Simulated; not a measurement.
# PBE/STO-3G run of BeF2 (SMILES [F][Be][F])

What is the electronic atomisation energy of BeF2 at PBE/STO-3G? 

The results are computed with an electronic-structure code.

41 further runs of the same task are left out: 4 that didn't finish, 37 set aside as unsound or not needed.

## Step 1: Starting point

BeF2: 3 atoms, total charge 0, spin state singlet. As SMILES, `[F][Be][F]`. The shape comes from GFN2-xTB, which is rough for such elements, and wasn't checked as a minimum.

Bond lengths: Be1–F2 1.369 Å, Be1–F3 1.369 Å. Angles: F2–Be1–F3 179.6°.

## Step 2: A single-point energy at PBE/STO-3G

job.yaml reads:

```yaml
crystal:
  periodic: [false, false, false]
  atoms:
    - {symbol: Be, position_ang: [-0.002860, -0.001640, -0.000220]}
    - {symbol: F, position_ang: [-0.015000, -0.019520, 1.368760]}
    - {symbol: F, position_ang: [0.017860, 0.021150, -1.368540]}
basis:
  gaussian:
    orbitals: STO-3G
hamiltonian:
  xc: {name: PBE}
accuracy: high
```

Command:

```console
dft run job.yaml --threads 1 --pin off --max-ram 2610MiB --events-out events.jsonl --progress --plain --runs-dir runs
```

What it wrote:

```text
Warning: RAYON_NUM_THREADS=1 ignored (pool sized by the plan → 1); use --threads N
Functional definition: PBE
  name "PBE"
  parameter kappa = 0.804
  parameter beta = 0.06672455060314922
  exchange = pbe_x(kappa = kappa, mu = beta*pi^2/3)
  correlation = pbe_c(beta = beta)
240 factors; integrals over basis functions are off by at most 2.0e-7 eV
mean field evaluation 1: about -5748.9736 eV, gradient 3.1e0 eV
mean field evaluation 2: about -5748.9790 eV, gradient 2.5e0 eV
mean field evaluation 4: about -5748.9995 eV, gradient 2.0e-2 eV
mean field evaluation 8: about -5748.9436 eV, gradient 1.2e-4 eV
mean field -5748.94355097 eV, -211.2697787243 hartree, gradient 4.5e-8 eV, S^2 0.000000; 0 other end points of the search recorded, 0 dependent functions left out
reference -5748.94355325 eV, -211.2697788080 hartree; 11, 11 occupied and 4, 4 virtual orbitals, 240 factors
Total energy: -5748.94355325 eV, -211.2697788080 hartree
```

Run time: 0.62 s. Hardware: 1 thread of Arm Neoverse V1, shared host.

## Step 3: The Be atom at the same level

run.yaml reads:

```yaml
crystal:
  periodic: [false, false, false]
  atoms:
    - {symbol: Be, position_ang: [0.000000, 0.000000, 0.000000]}
basis:
  gaussian:
    orbitals: STO-3G
hamiltonian:
  xc: pbe
accuracy: high
```

Command:

```console
dft run run.yaml --threads 1 --pin off --max-ram 2610MiB --events-out events.jsonl --progress --plain --runs-dir runs
```

What it wrote, cut to the lines that bear on the results:

```text
Warning: RAYON_NUM_THREADS=1 ignored (pool sized by the plan → 1); use --threads N
[... 6 set-up lines as earlier in the session ...]
15 factors; integrals over basis functions are off by at most 3.4e-8 eV
mean field evaluation 1: about -392.0052 eV, gradient 6.3e-9 eV
mean field evaluation 2: about -392.0054 eV, gradient 1.5e-8 eV
mean field -392.00535744 eV, -14.4059311750 hartree, gradient 0.0e0 eV, S^2 0.000000; 0 other end points of the search recorded, 0 dependent functions left out
reference -392.00535910 eV, -14.4059312362 hartree; 2, 2 occupied and 3, 3 virtual orbitals, 15 factors
Total energy: -392.00535910 eV, -14.4059312362 hartree
```

Wall time 0.12 s (1 thread of Arm Neoverse V1, shared host).

## Step 4: The F atom, same level

molecule.yaml reads:

```yaml
crystal:
  periodic: [false, false, false]
  atoms:
    - {symbol: F, position_ang: [0.000000, 0.000000, 0.000000]}
basis:
  gaussian: {orbitals: STO-3G}
magnetization: {spin_polarized: true, initial_magnetization: 1}
hamiltonian: {xc: pbe}
accuracy: high
```

Command:

```console
dft run molecule.yaml --threads 1 --pin off --max-ram 2610MiB --events-out events.jsonl --progress --plain --runs-dir runs
```

What it wrote, cut to the lines that bear on the results:

```text
Warning: RAYON_NUM_THREADS=1 ignored (pool sized by the plan → 1); use --threads N
[... 6 set-up lines as earlier in the session ...]
15 factors; integrals over basis functions are off by at most 1.2e-9 eV
mean field evaluation 1: about -2671.3014 eV, gradient 5.5e-12 eV
mean field evaluation 2: about -2671.3023 eV, gradient 3.7e-11 eV
mean field evaluation 4: about -2671.3022 eV, gradient 0.0e0 eV
mean field evaluation 8: about -2671.3022 eV, gradient 2.7e-2 eV
mean field evaluation 16: about -2671.3022 eV, gradient 2.3e-12 eV
mean field -2671.30230684 eV, -98.1685491027 hartree, gradient 1.4e-23 eV, S^2 0.750000; 5 other end points of the search recorded, 0 dependent functions left out
reference -2671.30230714 eV, -98.1685491137 hartree; 5, 4 occupied and 0, 1 virtual orbitals, 15 factors
Total energy: -2671.30230714 eV, -98.1685491137 hartree
```

It took 0.42 s on 1 thread of Arm Neoverse V1, shared host.

## Step 5: Outcome

At PBE/STO-3G:

```
                     quantity          value
       molecule: total energy  -211.26978 Eh
        Be atom: total energy   -14.40593 Eh
         F atom: total energy   -98.16855 Eh
                 F atom: ⟨S²⟩          0.750
electronic atomisation energy      14.334 eV
```

In words: Taking the molecule apart into free atoms costs 14.33 eV (331 kcal/mol), before zero-point energy and without spin-orbit coupling. In a minimal basis such a difference can be off by several eV, whatever the method.
